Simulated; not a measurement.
# SnH₅Cl (built from SMILES Cl.[SnH4]): a barrier at many levels of theory

Aim: the barrier and energy of one elementary step (Sn1–Cl7 formed, H2–H6 formed, Sn1–H2 broken, H6–Cl7 broken) from LDA up to coupled cluster, on fixed structures, to see where each rung fails.

The runs use an electronic-structure code, Gaussian basis; single points in def2-TZVPP on PBE0-D4/def2-TZVP structures.

Levels: SPW92, PBE-D4, BLYP-D4, r2SCAN-D4, B97M-V, PBE0-D4, B3LYP-D4, r2SCAN0-D4, BHLYP-D4, CAM-B3LYP-D4, wB97X-V, wB97M-V, B2PLYP, PBE-QIDH, RPA on PBE, Hartree-Fock, MP2, CCSD, CCSD(T). The reference is CCSD(T) at the basis limit, from triple and quadruple zeta. Zero-point energies come from PBE0-D4 vibrations.

Cores are frozen in the correlated methods. Filled d shells of the heavier atoms are correlated. Core potentials replace the inner electrons past krypton, and spin-orbit coupling is left out. B3LYP uses VWN-RPA correlation. B2PLYP carries no dispersion term here.

22 further runs of the same task are left out: 22 set aside as unsound or not needed.

## 1. Start, saddle and end, as given

Charge 0, multiplicity 1. The folders r, ts and p hold the start, the saddle and the end; their coordinates stand in the first inputs.

```csv
pair,r (Å),ts (Å),p (Å)
Sn1–Cl7,4.362,2.793,2.335
H2–H6,1.906,0.921,0.747
Sn1–H2,1.714,1.974,4.303
H6–Cl7,1.286,1.696,3.081
```

## 2. wB97M-V/def2-TZVPP

r/in.yaml reads:

```yaml
crystal:
  periodic: [false, false, false]
  atoms:
    - {symbol: Sn, position_ang: [-0.599307, 0.827051, -0.388424]}
    - {symbol: H, position_ang: [0.276480, -0.601084, -0.749443]}
    - {symbol: H, position_ang: [-1.218095, 1.448307, -1.846266]}
    - {symbol: H, position_ang: [-1.865156, 0.430321, 0.675754]}
    - {symbol: H, position_ang: [0.461004, 1.943676, 0.333199]}
    - {symbol: H, position_ang: [1.191838, -1.707814, 0.503446]}
    - {symbol: Cl, position_ang: [1.753237, -2.340656, 1.471734]}
basis:
  gaussian: {orbitals: def2-TZVPP}
hamiltonian: {xc: {name: wB97M-V}}
```

ts/in.yaml reads:

```yaml
crystal:
  periodic: [false, false, false]
  atoms:
    - {symbol: Sn, position_ang: [-0.377335, 0.577506, -0.017208]}
    - {symbol: H, position_ang: [0.434838, -0.892498, -1.053788]}
    - {symbol: H, position_ang: [-0.925868, 1.082955, -1.570159]}
    - {symbol: H, position_ang: [-1.703109, 0.092544, 0.911733]}
    - {symbol: H, position_ang: [0.758697, 1.686024, 0.562431]}
    - {symbol: H, position_ang: [0.749752, -1.207046, -0.247412]}
    - {symbol: Cl, position_ang: [1.063024, -1.339685, 1.414404]}
basis:
  gaussian: {orbitals: def2-TZVPP}
hamiltonian: {xc: {name: wB97M-V}}
```

p/in.yaml reads:

```yaml
crystal:
  periodic: [false, false, false]
  atoms:
    - {symbol: Sn, position_ang: [-0.486912, 0.929242, 0.654372]}
    - {symbol: H, position_ang: [0.915303, -2.001578, -2.166705]}
    - {symbol: H, position_ang: [-0.574599, 0.729030, -1.030786]}
    - {symbol: H, position_ang: [-2.000108, 0.782832, 1.414829]}
    - {symbol: H, position_ang: [0.340246, 2.343421, 1.107637]}
    - {symbol: H, position_ang: [1.003358, -1.934906, -1.427798]}
    - {symbol: Cl, position_ang: [0.802713, -0.848241, 1.448449]}
basis:
  gaussian: {orbitals: def2-TZVPP}
hamiltonian: {xc: {name: wB97M-V}}
```

The command line of these runs was not kept.

After this run come: CCSD(T)/def2-TZVPP; MP2/def2-QZVPP; Vibrations of the start structure; Vibrations of the end structure.

Before running it: what results should come out? Wanted: barrier, CCSD(T)/CBS; reverse barrier, CCSD(T)/CBS; step energy, CCSD(T)/CBS; barrier with zero-point energy; step energy with zero-point energy; imaginary mode at the saddle; largest T1 diagnostic.

**Answer**, as computed:

```
                          quantity      value
              barrier, CCSD(T)/CBS   1.284 eV
      reverse barrier, CCSD(T)/CBS   2.029 eV
          step energy, CCSD(T)/CBS  -0.744 eV
    barrier with zero-point energy   1.279 eV
step energy with zero-point energy  -0.780 eV
      imaginary mode at the saddle  946i cm⁻¹
             largest T1 diagnostic      0.013
```

**Reading.** wB97M-V is the best functional here (+0.038 eV from CCSD(T)/CBS); SPW92 is the worst (-0.384 eV). Mean unsigned error by rung: LDA 0.384, GGA 0.206, meta-GGA 0.118, hybrid 0.080, range-separated hybrid 0.058, double hybrid 0.052 eV. PBE-D4 gives a barrier 0.252 eV too low, outside chemical accuracy (1 kcal/mol, 0.043 eV). Every functional without exact exchange puts the barrier too low, the usual mark of self-interaction error, which favours the spread-out density of a saddle. The barrier rises with the share of exact exchange, from BLYP-D4 through B3LYP-D4 to BHLYP-D4 (-0.161, -0.048, +0.096 eV). Hartree-Fock, with no correlation, is off by +0.473 eV.

Cost: 136 of the runs behind this (inputs of 2 to 7 atoms) took 0.1 to 61 s of wall time each (median 1.9 s), on 2 threads (processor not recorded). Among them: CCSD(T)/def2-QZVPP (2 runs, 2 atoms), 0.2 to 1 s each; PBE0-D4/def2-TZVPP (7 runs, 2 to 7 atoms), 0.1 to 2.1 s each; CAM-B3LYP-D4/def2-TZVPP (7 runs, 2 to 7 atoms), 0.15 to 2.7 s each; wB97X-V/def2-TZVPP (7 runs, 2 to 7 atoms), 0.25 to 7.5 s each; CCSD(T)/def2-TZVPP (7 runs, 2 to 7 atoms), 0.1 to 35 s each; PBE0-D4/def2-TZVP (2 runs, 7 atoms), 30 to 42 s each. The times give a sense of scale, and aren't a controlled comparison. The program was a development build.
